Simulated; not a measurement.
# C2H5BFN: the cost of one run

Computed with an electronic-structure code through its Python package. Level of theory: B3LYP+D4/def2-TZVP.

## (1) The structure

Bond lengths: C1–C2 1.463 Å, C2–N3 1.157 Å, N3–B4 1.486 Å, B4–F5 1.454 Å, C1–H6 1.109 Å, C1–H7 1.109 Å, C1–H8 1.109 Å, B4–H9 1.191 Å, B4–H10 1.191 Å. Angles: C1–C2–N3 180.0°, C2–C1–H6 109.5°, C2–C1–H7 109.5°, C2–C1–H8 109.5°, H6–C1–H7 109.5°, H6–C1–H8 109.5°, H7–C1–H8 109.5°, C2–N3–B4 180.0°, N3–B4–F5 109.5°, N3–B4–H9 109.5°, N3–B4–H10 109.5°, F5–B4–H9 109.5°, F5–B4–H10 109.5°, H9–B4–H10 109.5°.

No structure file is read: the coordinates are typed or built in the script.

## (2) The script

bde.py reads:

```python
# -*- coding: utf-8 -*-
"""Cost of removing each kind of hydrogen from C2H5BFN, fragments frozen."""

import logging
import sys

import dft as az
from ase import Atoms

logging.basicConfig(stream=sys.stdout, format="%(levelname)s %(message)s")
logger = logging.getLogger("c2h5bfn")
logger.setLevel(logging.INFO)


def total_energy(molecule, charge=0, unpaired=0):
    calc = (
        molecule.calculation()
        .basis(gaussian="def2-TZVP")
        .functional("b3lyp", dispersion="d4")
    )
    if charge:
        calc = calc.charge(charge)
    if unpaired:
        calc = calc.spin("collinear", total=unpaired)
    report = calc.run(threads=1, pin="off").report
    if report["published_state_doubts"]:
        print("  doubts:", report["published_state_doubts"])
    return report["free_energy_ev"]

def without(molecule, index):
    rest = az.Crystal.molecule()
    for i, site in enumerate(molecule.cartesian_sites):
        if i != index:
            rest = rest.atom(site.symbol, site.position_ang)
    return rest


def main():
    atoms = Atoms(["C", "C", "N", "B", "F", "H", "H", "H", "H", "H"], positions=[
        [2.0554, 0.1774, 0.1384],
        [0.6027, 0.0498, 0.0232],
        [-0.5465, -0.0512, -0.0678],
        [-2.0217, -0.1808, -0.1851],
        [-2.6256, -0.0575, 1.1318],
        [2.303, 0.7981, 1.0239],
        [2.4578, 0.6601, -0.7758],
        [2.507, -0.8293, 0.2545],
        [-2.2914, -1.2449, -0.6474],
        [-2.4406, 0.6784, -0.8958],
    ])
    geometry = az.Crystal.molecule_from_ase(atoms)

    whole = total_energy(geometry, 0)
    hydrogen = total_energy(az.Crystal.molecule().atom("H", (0, 0, 0)), 0, 1)
    logger.info(f"E(molecule) = {whole:.5f} eV, E(H) = {hydrogen:.5f} eV")
    for index in [7, 9]:
        radical = total_energy(without(geometry, index), 0, 1)
        logger.info(f"H{index}: homolysis {23.060548 * (radical + hydrogen - whole):.1f} kcal/mol")


if __name__ == "__main__":
    main()
```

## (3) The run

Started as:

```console
$ python bde.py
```

**Question.** How long does this script take on 1 thread of Arm Neoverse N1, shared host, and how much memory does it need?

About 40 s, with a peak of 0.46 GiB.
